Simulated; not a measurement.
# NaScTe2: a single-point run

Wanted: a converged single-point run for NaScTe2, and a check of what comes out. The structure is shown as the input types it. The cell is built on a prototype (ordering on rocksalt) and needn't be the phase found in nature.

Program: an electronic-structure code. Level of theory: density functional or hybrid calculation with the settings of its input, plane waves. These are calculated values, not measurements.

5 further runs of the same task are left out: 2 for a known fault of the program, 3 that didn't finish.

**1. The structure to begin with**

The structure is tetragonal, space group P4/mmm (No. 123). The conventional cell has a = 4.310 Å, b = 4.310 Å, c = 5.899 Å, α = 90.00°, β = 90.00°, γ = 90.00°. Around Na (site symmetry 4/mmm) lie 6 Te at 2.95 to 3.05 Å. Around Te (site symmetry 4/mmm) lie 2 Na at 2.95 Å and 4 Sc at 3.05 Å. Sc (site symmetry 4/mmm) is surrounded by 6 Te at 2.95 to 3.05 Å. Around Te (site symmetry 4/mmm) lie 2 Sc at 2.95 Å and 4 Na at 3.05 Å.

Coordinates:

```
CELL_PARAMETERS angstrom
4.30993 0.00000 0.00000
0.00000 4.30993 0.00000
0.00000 0.00000 5.89917
ATOMIC_POSITIONS crystal
Na 0.00000 0.00000 0.00000
Te 0.00000 0.00000 0.50000
Sc 0.50000 0.50000 0.50000
Te 0.50000 0.50000 0.00000
```

**2. The calculation**

The input, input.yaml:

```yaml
crystal:
  lattice:
    - [4.3099310216, 0.0, 0.0]
    - [0.0, 4.3099310216, 0.0]
    - [0.0, 0.0, 5.899166876]
  atoms:
    - { symbol: Na, position: [0.0, 0.0, 0.0] }
    - { symbol: Te, position: [0.0, 0.0, 0.5] }
    - { symbol: Sc, position: [0.5, 0.5, 0.5] }
    - { symbol: Te, position: [0.5, 0.5, 0.0] }
kpoints:
  mp_grid: { grid: [4, 4, 2] }
hamiltonian:
  xc: { exchange: pbe, correlation: pbe, exx: { coeff: -0.2, omega: 0.5 } }
scf:
  occupations: { method: fermi_dirac, width: 0.02 }
  n_extra_bands: 5
output:
  forces: true
  stress: true
  eigenvalues: true
```

The run is started by

```console
> dft run input.yaml --threads 4 --pin off --max-ram 3686MiB --backend cpu --events-out ev --progress --plain --runs-dir out
```

Log:

```text
Error: invalid value for `hamiltonian.xc.exx.coeff`: must be finite and in (0, 1]; got -0.2
```

Wall time 0.02 s (4 threads of Intel Xeon Platinum 8375C at 2.90GHz (Ice Lake), shared host); peak memory 0.05 GiB.

**3. Diagnosis**

Nothing was computed: the input was turned down at the start. It says: «invalid value for `hamiltonian.xc.exx.coeff`: must be finite and in (0, 1]; got -0.2»

The program checks this value's range before starting, and it fails the check.

Fix: choose a value inside the allowed range.

**4. Outcome**

| quantity | value |
| --- | --- |
| ending | refused |
| cause | value out of range |

**Reading.** Nothing from this run should be quoted.
